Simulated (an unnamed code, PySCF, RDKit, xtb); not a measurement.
# C6H6FNSi: ranking a sample of isomers, part 2 of 2

A sample of isomers of C6H6FNSi is drawn. Aim: find which of them has the lowest free energy at 298.15 K, then its properties. The sample is small against all isomers, and the most stable one of this formula need not be in it.

xtb, the unnamed code and PySCF; isolated molecules. The steps go on from the part before.

## Step 12: Free energies and the winner

Energies in kcal/mol from c352a; G adds the thermal terms to the CCSD(T)/def2-SVP + MP2/def2-TZVPP - MP2/def2-SVP energy. The columns left of the relaxed level are at the tight-binding geometries.

```csv
label,SMILES,spin,GFN2-xTB,HF/STO-3G,r2SCAN-D4/def2-SVP,"r2SCAN-D4/def2-SVP, relaxed",HF/def2-SVP,MP2/def2-SVP,CCSD(T)/def2-SVP + MP2/def2-TZVPP - MP2/def2-SVP,G,share at equilibrium,T1
c352a,N#CC1=CC[SiH2]/C1=C\F,singlet,0.0,0.0,0.0,0.0,0.0,0.0,0.0,0.0,100.0 %,0.014
c909a,N#CC1=C([SiH3])CC=C1F,singlet,-8.0,4.9,6.2,6.2,7.4,4.5,7.9,6.7,< 0.1 %,0.013
c867a,N#C[C@H](F)C1=C[SiH2]C=C1,singlet,16.1,17.7,16.4,15.3,10.4,12.2,10.5,10.4,< 0.1 %,0.013
```

Lowest found: c352a, `N#CC1=CC[SiH2]/C1=C\F`, a singlet. Bond lengths: C1–C2 1.430 Å, C2–C3 1.364 Å, C3–C4 1.502 Å, C2–C5 1.473 Å, C5–C6 1.341 Å, C6–F7 1.336 Å, C1–N8 1.166 Å, C4–Si9 1.910 Å, C5–Si9 1.884 Å, C3–H10 1.095 Å, C4–H11 1.106 Å, C4–H12 1.106 Å, Si9–H13 1.491 Å, Si9–H14 1.491 Å, C6–H15 1.097 Å. Some angles: C1–C2–C3 122.4°, C1–C2–C5 120.4°, C3–C2–C5 117.3°, C2–C1–N8 177.2°, C2–C3–C4 118.5°, C3–C4–Si9 104.4°, C2–C5–C6 124.0°, C2–C5–Si9 106.8°, C6–C5–Si9 129.2°, C5–C6–F7 120.8°.

```xyz
15

C    -0.6940    3.2539    0.2718
C    -0.4135    1.9752   -0.3040
C     0.4740    1.8142   -1.3276
C     0.7026    0.4310   -1.8660
C    -1.0878    0.7672    0.2006
C    -1.9808    0.7686    1.2007
F    -2.5541   -0.3674    1.6074
N    -0.9588    4.2713    0.7762
Si   -0.4454   -0.6806   -0.8190
H     1.0056    2.6767   -1.7440
H     1.7691    0.1513   -1.7830
H     0.4769    0.3906   -2.9476
H     0.2845   -1.6969   -0.0079
H    -1.5085   -1.3582   -1.6155
H    -2.3259    1.6416    1.7682
```

## Step 13: Density, orbitals and dipole (PBE0/def2-SVPD)

Contents of input.yaml:

```yaml
crystal:
  periodic: [false, false, false]
  atoms:
    - {symbol: C, position_ang: [-0.693975, 3.253928, 0.271786]}
    - {symbol: C, position_ang: [-0.413489, 1.975155, -0.304001]}
    - {symbol: C, position_ang: [0.473960, 1.814156, -1.327622]}
    - {symbol: C, position_ang: [0.702554, 0.431036, -1.865999]}
    - {symbol: C, position_ang: [-1.087803, 0.767183, 0.200559]}
    - {symbol: C, position_ang: [-1.980828, 0.768607, 1.200742]}
    - {symbol: F, position_ang: [-2.554083, -0.367426, 1.607388]}
    - {symbol: N, position_ang: [-0.958841, 4.271269, 0.776206]}
    - {symbol: Si, position_ang: [-0.445412, -0.680607, -0.819000]}
    - {symbol: H, position_ang: [1.005643, 2.676690, -1.743997]}
    - {symbol: H, position_ang: [1.769105, 0.151327, -1.782963]}
    - {symbol: H, position_ang: [0.476866, 0.390564, -2.947638]}
    - {symbol: H, position_ang: [0.284476, -1.696898, -0.007858]}
    - {symbol: H, position_ang: [-1.508488, -1.358244, -1.615453]}
    - {symbol: H, position_ang: [-2.325942, 1.641604, 1.768204]}
basis:
  gaussian: {orbitals: def2-SVPD}
hamiltonian: {xc: pbe0}
output: {forces: true, orbitals: {seedname: orbitals}}
```

Started as:

```console
dft run input.yaml --threads 4 --pin off --max-ram 7830MiB --events-out events.jsonl --progress --plain --runs-dir runs
```

Standard output, cut to the lines that bear on the results:

```text
Warning: RAYON_NUM_THREADS=4 ignored (pool sized by the plan → 4); use --threads N
Functional definition: PBE0
  name "PBE0"
[...]
2003 factors; their error is unknown
[...]
mean field -18377.83160905 eV, -675.3728546908 hartree, gradient 4.4e-5 eV, S^2 0.000000; 0 other end points of the search recorded, 0 dependent functions left out
[...]
reference -18377.83165476 eV, -675.3728563705 hartree; 36, 36 occupied and 199, 199 virtual orbitals, 2003 factors
[...]
Atom 10 at     1.769105     0.151327    -1.782963 Å, force    -0.097126     0.029374     0.020810 eV/Å
Atom 11 at     0.476866     0.390564    -2.947638 Å, force    -0.007005     0.012529     0.102523 eV/Å
Atom 12 at     0.284476    -1.696898    -0.007858 Å, force     0.005007     0.020160     0.000664 eV/Å
Atom 13 at    -1.508488    -1.358244    -1.615453 Å, force     0.003642     0.019590    -0.001369 eV/Å
Atom 14 at    -2.325942     1.641604     1.768204 Å, force     0.041540    -0.106680    -0.069118 eV/Å
Dipole moment:     0.368374    -0.548588    -0.522954 e Å
```

Run time: 8.7 s. Hardware: 4 threads of Arm Neoverse V1, shared host; peak memory 0.89 GiB.

## Step 14: Electronic excitations (TD-PBE0/def2-SVPD)

An in-house driver calls PySCF's response routines at TD-PBE0/def2-SVPD; it has no typed input.

Standard output:

```text
coarse grid: 14008 points
cycle   1  E = -675.2131121524  dE =  1.183e+00  |g| = 5.609e-01  |ddm| = 7.074e+00
cycle   2  E = -675.0559075928  dE =  1.572e-01  |g| = 1.029e+00  |ddm| = 2.252e+00
cycle   3  E = -675.2761919457  dE = -2.203e-01  |g| = 1.913e-01  |ddm| = 1.520e+00
cycle   4  E = -675.2831272806  dE = -6.935e-03  |g| = 7.635e-02  |ddm| = 3.416e-01
cycle   5  E = -675.2843213265  dE = -1.194e-03  |g| = 2.529e-02  |ddm| = 1.557e-01
cycle   6  E = -675.2844868418  dE = -1.655e-04  |g| = 7.939e-03  |ddm| = 5.603e-02
cycle   7  E = -675.2845003797  dE = -1.354e-05  |g| = 2.394e-03  |ddm| = 1.482e-02
cycle   8  E = -675.2845018686  dE = -1.489e-06  |g| = 5.719e-04  |ddm| = 5.064e-03
final grid: 134008 points
cycle   9  E = -675.3728939133  dE = -2.453e-05  |g| = 6.160e-03  |ddm| = 1.233e-01
cycle  10  E = -675.3728882727  dE =  5.641e-06  |g| = 8.034e-03  |ddm| = 2.655e-02
cycle  11  E = -675.3729033057  dE = -1.503e-05  |g| = 1.415e-03  |ddm| = 1.444e-02
cycle  12  E = -675.3729037616  dE = -4.559e-07  |g| = 3.546e-04  |ddm| = 2.606e-03
cycle  13  E = -675.3729037905  dE = -2.892e-08  |g| = 1.495e-04  |ddm| = 7.308e-04
cycle  14  E = -675.3729037948  dE = -4.262e-09  |g| = 6.415e-05  |ddm| = 2.991e-04
cycle  15  E = -675.3729037956  dE = -8.235e-10  |g| = 2.181e-05  |ddm| = 1.077e-04
converged SCF energy = -675.3729037956

Static polarisability (au): isotropic 103.128, principal 66.478 110.723 132.183

Singlet excitations
state   eV       nm        f      main configurations
  1   4.9346    251.3   0.23251   H->L 0.85, H->L+1 0.10
  2   5.6013    221.3   0.13357   H->L+1 0.80, H->L 0.11
  3   6.0270    205.7   0.00004   H-2->L 0.59, H->L+2 0.26
  4   6.0533    204.8   0.00057   H->L+2 0.53, H-2->L 0.36
  5   6.3058    196.6   0.00008   H->L+3 0.71, H-3->L 0.13, H->L+2 0.10
  6   6.3228    196.1   0.06635   H-1->L 0.85
  7   6.3354    195.7   0.00015   H-3->L 0.68, H->L+3 0.20
  8   6.4720    191.6   0.00046   H->L+4 0.80, H->L+2 0.10

Triplet excitations (Tamm-Dancoff, eV): 2.7775 4.0981 5.4784
```

The roots found:

```csv
excited state,energy (eV),strength
1,4.935,0.2325
2,5.601,0.1336
3,6.027,0.0000
4,6.053,0.0006
5,6.306,0.0001
6,6.323,0.0664
7,6.335,0.0001
8,6.472,0.0005
```

## Step 15: NMR shieldings (GIAO PBE0/pcSseg-1)

An in-house driver calls PySCF's response routines at GIAO PBE0/pcSseg-1; it has no typed input.

Standard output:

```text
coarse grid: 14008 points
cycle   1  E = -675.5429253302  dE =  1.250e+00  |g| = 5.921e-01  |ddm| = 3.858e+00
cycle   2  E = -675.3830730785  dE =  1.599e-01  |g| = 1.066e+00  |ddm| = 1.460e+00
cycle   3  E = -675.6090239708  dE = -2.260e-01  |g| = 2.067e-01  |ddm| = 1.027e+00
cycle   4  E = -675.6170327607  dE = -8.009e-03  |g| = 7.723e-02  |ddm| = 2.056e-01
cycle   5  E = -675.6182028221  dE = -1.170e-03  |g| = 2.640e-02  |ddm| = 8.579e-02
cycle   6  E = -675.6183751748  dE = -1.724e-04  |g| = 8.247e-03  |ddm| = 3.105e-02
cycle   7  E = -675.6183893642  dE = -1.419e-05  |g| = 2.510e-03  |ddm| = 9.021e-03
cycle   8  E = -675.6183909128  dE = -1.549e-06  |g| = 6.319e-04  |ddm| = 2.663e-03
final grid: 134008 points
cycle   9  E = -675.6766955082  dE = -2.761e-05  |g| = 6.303e-03  |ddm| = 3.442e-02
cycle  10  E = -675.6766904520  dE =  5.056e-06  |g| = 8.030e-03  |ddm| = 1.313e-02
cycle  11  E = -675.6767050759  dE = -1.462e-05  |g| = 1.480e-03  |ddm| = 7.752e-03
cycle  12  E = -675.6767055233  dE = -4.474e-07  |g| = 4.276e-04  |ddm| = 1.728e-03
cycle  13  E = -675.6767055646  dE = -4.128e-08  |g| = 1.740e-04  |ddm| = 4.610e-04
cycle  14  E = -675.6767055701  dE = -5.582e-09  |g| = 7.025e-05  |ddm| = 1.834e-04
cycle  15  E = -675.6767055711  dE = -9.547e-10  |g| = 2.364e-05  |ddm| = 6.973e-05
converged SCF energy = -675.6767055711

GIAO shielding tensors (ppm)
atom      isotropic    diamagn.    paramagn.     s11        s22        s33       span
  0 C       63.613     256.860    -193.247    -55.815    -48.589    295.243    351.057
  1 C       59.729     255.279    -195.551    -40.685     84.365    135.507    176.192
  2 C       23.525     250.775    -227.250    -88.611     21.993    137.193    225.805
  3 C      168.663     254.313     -85.650    151.885    165.225    188.878     36.994
  4 C       64.019     260.563    -196.543    -25.237     74.190    143.105    168.342
  5 C       15.155     245.672    -230.517    -85.620     58.220     72.864    158.484
  6 F      268.746     472.776    -204.030    166.723    255.041    384.474    217.751
  7 N      -63.761     340.235    -403.997   -224.952   -189.855    223.524    448.476
  8 Si     390.694     880.358    -489.664    351.759    383.348    436.975     85.216
  9 H       24.415      29.127      -4.712     22.562     23.292     27.391      4.829
 10 H       29.355      30.054      -0.699     25.004     26.589     36.472     11.467
 11 H       29.356      28.167       1.188     25.006     26.594     36.468     11.462
 12 H       26.475      28.905      -2.429     23.013     24.779     31.633      8.620
 13 H       26.477      28.215      -1.738     23.014     24.777     31.641      8.627
 14 H       23.474      29.086      -5.612     20.438     22.522     27.462      7.023
```

Isotropic shieldings, averaged over atoms that the bond graph makes equivalent (absolute, not shifts):

```csv
atoms,shielding (ppm)
C1,63.6
C2,59.7
C3,23.5
C4,168.7
C5,64.0
C6,15.2
F7,268.7
N8,-63.8
Si9,390.7
H10,24.41
"H11, H12",29.36
"H13, H14",26.48
H15,23.47
```

## Step 16: The cation at the same geometry (PBE0/def2-SVPD)

input.yaml: that of step 13 with these lines changed.

```diff
@@ -10,3 +10,3 @@
     - {symbol: F, position_ang: [-2.554083, -0.367426, 1.607388]}
-    - {symbol: N, position_ang: [-0.958841, 4.271269, 0.776206]}
+    - {symbol: "N", position_ang: [-0.958841, 4.271269, 0.776206]}
     - {symbol: Si, position_ang: [-0.445412, -0.680607, -0.819000]}
@@ -19,4 +19,9 @@
 basis:
-  gaussian: {orbitals: def2-SVPD}
-hamiltonian: {xc: pbe0}
-output: {forces: true, orbitals: {seedname: orbitals}}
+  gaussian:
+    orbitals: def2-SVPD
+total_charge: 1
+magnetization:
+  spin_polarized: true
+  initial_magnetization: 1
+hamiltonian:
+  xc: {name: PBE0}
```

Started as:

```console
dft run input.yaml --threads 4 --pin off --max-ram 7830MiB --events-out events.jsonl --progress --plain --runs-dir runs
```

Standard output, cut to the lines that bear on the results:

```text
Warning: RAYON_NUM_THREADS=4 ignored (pool sized by the plan → 4); use --threads N
[... 2 set-up lines as earlier in the session ...]
[...]
2003 factors; their error is unknown
[...]
mean field -18368.92714192 eV, -675.0456215595 hartree, gradient 6.9e-5 eV, S^2 0.764715; 0 other end points of the search recorded, 0 dependent functions left out
reference -18368.92718839 eV, -675.0456232675 hartree; 36, 35 occupied and 199, 200 virtual orbitals, 2003 factors
Total energy: -18368.92718839 eV, -675.0456232675 hartree
```

Run time: 12 s. Hardware: 4 threads of Arm Neoverse V1, shared host; peak memory 1.1 GiB.

Difference from the parent: 8.90 eV.

## Step 17: The anion at the same geometry (PBE0/def2-SVPD)

Contents of input.yaml:

```yaml
crystal:
  periodic: [false, false, false]
  atoms:
    - symbol: C
      position_ang: [-0.693975, 3.253928, 0.271786]
    - symbol: C
      position_ang: [-0.413489, 1.975155, -0.304001]
    - symbol: C
      position_ang: [0.473960, 1.814156, -1.327622]
    - symbol: C
      position_ang: [0.702554, 0.431036, -1.865999]
    - symbol: C
      position_ang: [-1.087803, 0.767183, 0.200559]
    - symbol: C
      position_ang: [-1.980828, 0.768607, 1.200742]
    - symbol: F
      position_ang: [-2.554083, -0.367426, 1.607388]
    - symbol: "N"
      position_ang: [-0.958841, 4.271269, 0.776206]
    - symbol: Si
      position_ang: [-0.445412, -0.680607, -0.819000]
    - symbol: H
      position_ang: [1.005643, 2.676690, -1.743997]
    - symbol: H
      position_ang: [1.769105, 0.151327, -1.782963]
    - symbol: H
      position_ang: [0.476866, 0.390564, -2.947638]
    - symbol: H
      position_ang: [0.284476, -1.696898, -0.007858]
    - symbol: H
      position_ang: [-1.508488, -1.358244, -1.615453]
    - symbol: H
      position_ang: [-2.325942, 1.641604, 1.768204]
basis:
  gaussian:
    orbitals: def2-SVPD
total_charge: -1
magnetization:
  spin_polarized: true
  initial_magnetization: 1
hamiltonian:
  xc: {name: PBE0}
scf:
  lower_state_search: "off"
```

Started as:

```console
dft run input.yaml --threads 4 --pin off --max-ram 7830MiB --events-out events.jsonl --progress --plain --runs-dir runs
```

Standard output, cut to the lines that bear on the results:

```text
Warning: RAYON_NUM_THREADS=4 ignored (pool sized by the plan → 4); use --threads N
[... 2 set-up lines as earlier in the session ...]
[...]
2003 factors; their error is unknown
[...]
mean field -18378.03945575 eV, -675.3804929164 hartree, gradient 6.9e-6 eV, S^2 0.768458; 0 other end points of the search recorded, 0 dependent functions left out
reference -18378.03950082 eV, -675.3804945725 hartree; 37, 36 occupied and 198, 199 virtual orbitals, 2003 factors
Total energy: -18378.03950082 eV, -675.3804945725 hartree
Checks for a lower state left out: stability, starts, cluster_reference, orbital_swaps, neighbouring_geometries, increment
```

Run time: 9 s. Hardware: 4 threads of Arm Neoverse V1, shared host; peak memory 0.97 GiB.

Parent less the species with the added electron: 0.21 eV.

## Step 18: The triplet at the same geometry (PBE0/def2-SVPD)

Contents of input.yaml:

```yaml
crystal:
  periodic: [false, false, false]
  atoms:
    - {symbol: C, position_ang: [-0.693975, 3.253928, 0.271786]}
    - {symbol: C, position_ang: [-0.413489, 1.975155, -0.304001]}
    - {symbol: C, position_ang: [0.473960, 1.814156, -1.327622]}
    - {symbol: C, position_ang: [0.702554, 0.431036, -1.865999]}
    - {symbol: C, position_ang: [-1.087803, 0.767183, 0.200559]}
    - {symbol: C, position_ang: [-1.980828, 0.768607, 1.200742]}
    - {symbol: F, position_ang: [-2.554083, -0.367426, 1.607388]}
    - {symbol: "N", position_ang: [-0.958841, 4.271269, 0.776206]}
    - {symbol: Si, position_ang: [-0.445412, -0.680607, -0.819000]}
    - {symbol: H, position_ang: [1.005643, 2.676690, -1.743997]}
    - {symbol: H, position_ang: [1.769105, 0.151327, -1.782963]}
    - {symbol: H, position_ang: [0.476866, 0.390564, -2.947638]}
    - {symbol: H, position_ang: [0.284476, -1.696898, -0.007858]}
    - {symbol: H, position_ang: [-1.508488, -1.358244, -1.615453]}
    - {symbol: H, position_ang: [-2.325942, 1.641604, 1.768204]}
basis:
  gaussian: {orbitals: def2-SVPD}
hamiltonian: {xc: {name: PBE0}}
magnetization: {spin_polarized: true, initial_magnetization: 2}
```

Started as:

```console
dft run input.yaml --threads 4 --pin off --max-ram 7830MiB --events-out events.jsonl --progress --plain --runs-dir runs
```

Standard output, cut to the lines that bear on the results:

```text
Warning: RAYON_NUM_THREADS=4 ignored (pool sized by the plan → 4); use --threads N
[... 2 set-up lines as earlier in the session ...]
[...]
2003 factors; their error is unknown
[...]
mean field -18375.01545249 eV, -675.2693628463 hartree, gradient 2.8e-5 eV, S^2 2.021409; 2 other end points of the search recorded, 0 dependent functions left out
reference -18375.01549851 eV, -675.2693645374 hartree; 37, 35 occupied and 198, 200 virtual orbitals, 2003 factors
Total energy: -18375.01549851 eV, -675.2693645374 hartree
```

Run time: 16 s. Hardware: 4 threads of Arm Neoverse V1, shared host; peak memory 1.1 GiB.

It lies 2.82 eV above the singlet.

## Step 19: Results

This closing draws on all 2 parts.

| quantity | value |
| --- | --- |
| lowest structure found | N#CC1=CC[SiH2]/C1=C\F, singlet |
| next finalist | N#CC1=C([SiH3])CC=C1F, singlet, 6.7 kcal/mol higher in G |
| share at equilibrium, among the finalists | 100.0 % |
| funnel | 8 starts, 8 minima at GFN2-xTB, 8 screening runs, 3 relaxed, 3 ranked |
| dipole moment (PBE0/def2-SVPD) | 4.05 D |
| HOMO energy (PBE0/def2-SVPD) | -7.15 eV |
| LUMO energy (PBE0/def2-SVPD) | -1.86 eV |
| HOMO–LUMO gap (PBE0/def2-SVPD) | 5.29 eV |
| lowest excitation (TD-PBE0/def2-SVPD) | 4.93 eV (f = 0.233) |
| lowest triplet excitation, same level, Tamm-Dancoff | 2.78 eV |
| vertical ionisation energy | 8.90 eV |
| vertical electron affinity | 0.21 eV |
| vertical triplet less singlet | +2.82 eV |

In words: The lowest structure found is `N#CC1=CC[SiH2]/C1=C\F`. Among the finalists first place is clear (6.7 kcal/mol); structures outside the list aren't covered. HF/STO-3G, r2SCAN-D4/def2-SVP, r2SCAN-D4/def2-SVP, relaxed, HF/def2-SVP and MP2/def2-SVP already put its bonding pattern lowest among the structures in one piece; GFN2-xTB favours the singlet N#CC1=C([SiH3])CC=C1F. One minimum inside the window was never screened. Lowest found is not proven lowest: the search is finite, and each finalist counts with one conformer. Only 6 drawn patterns were tried, so whole families of isomers are missing, and the result ranks this sample alone. The lowest isomer need not be the one that is made and kept in a bottle, which depends on barriers.
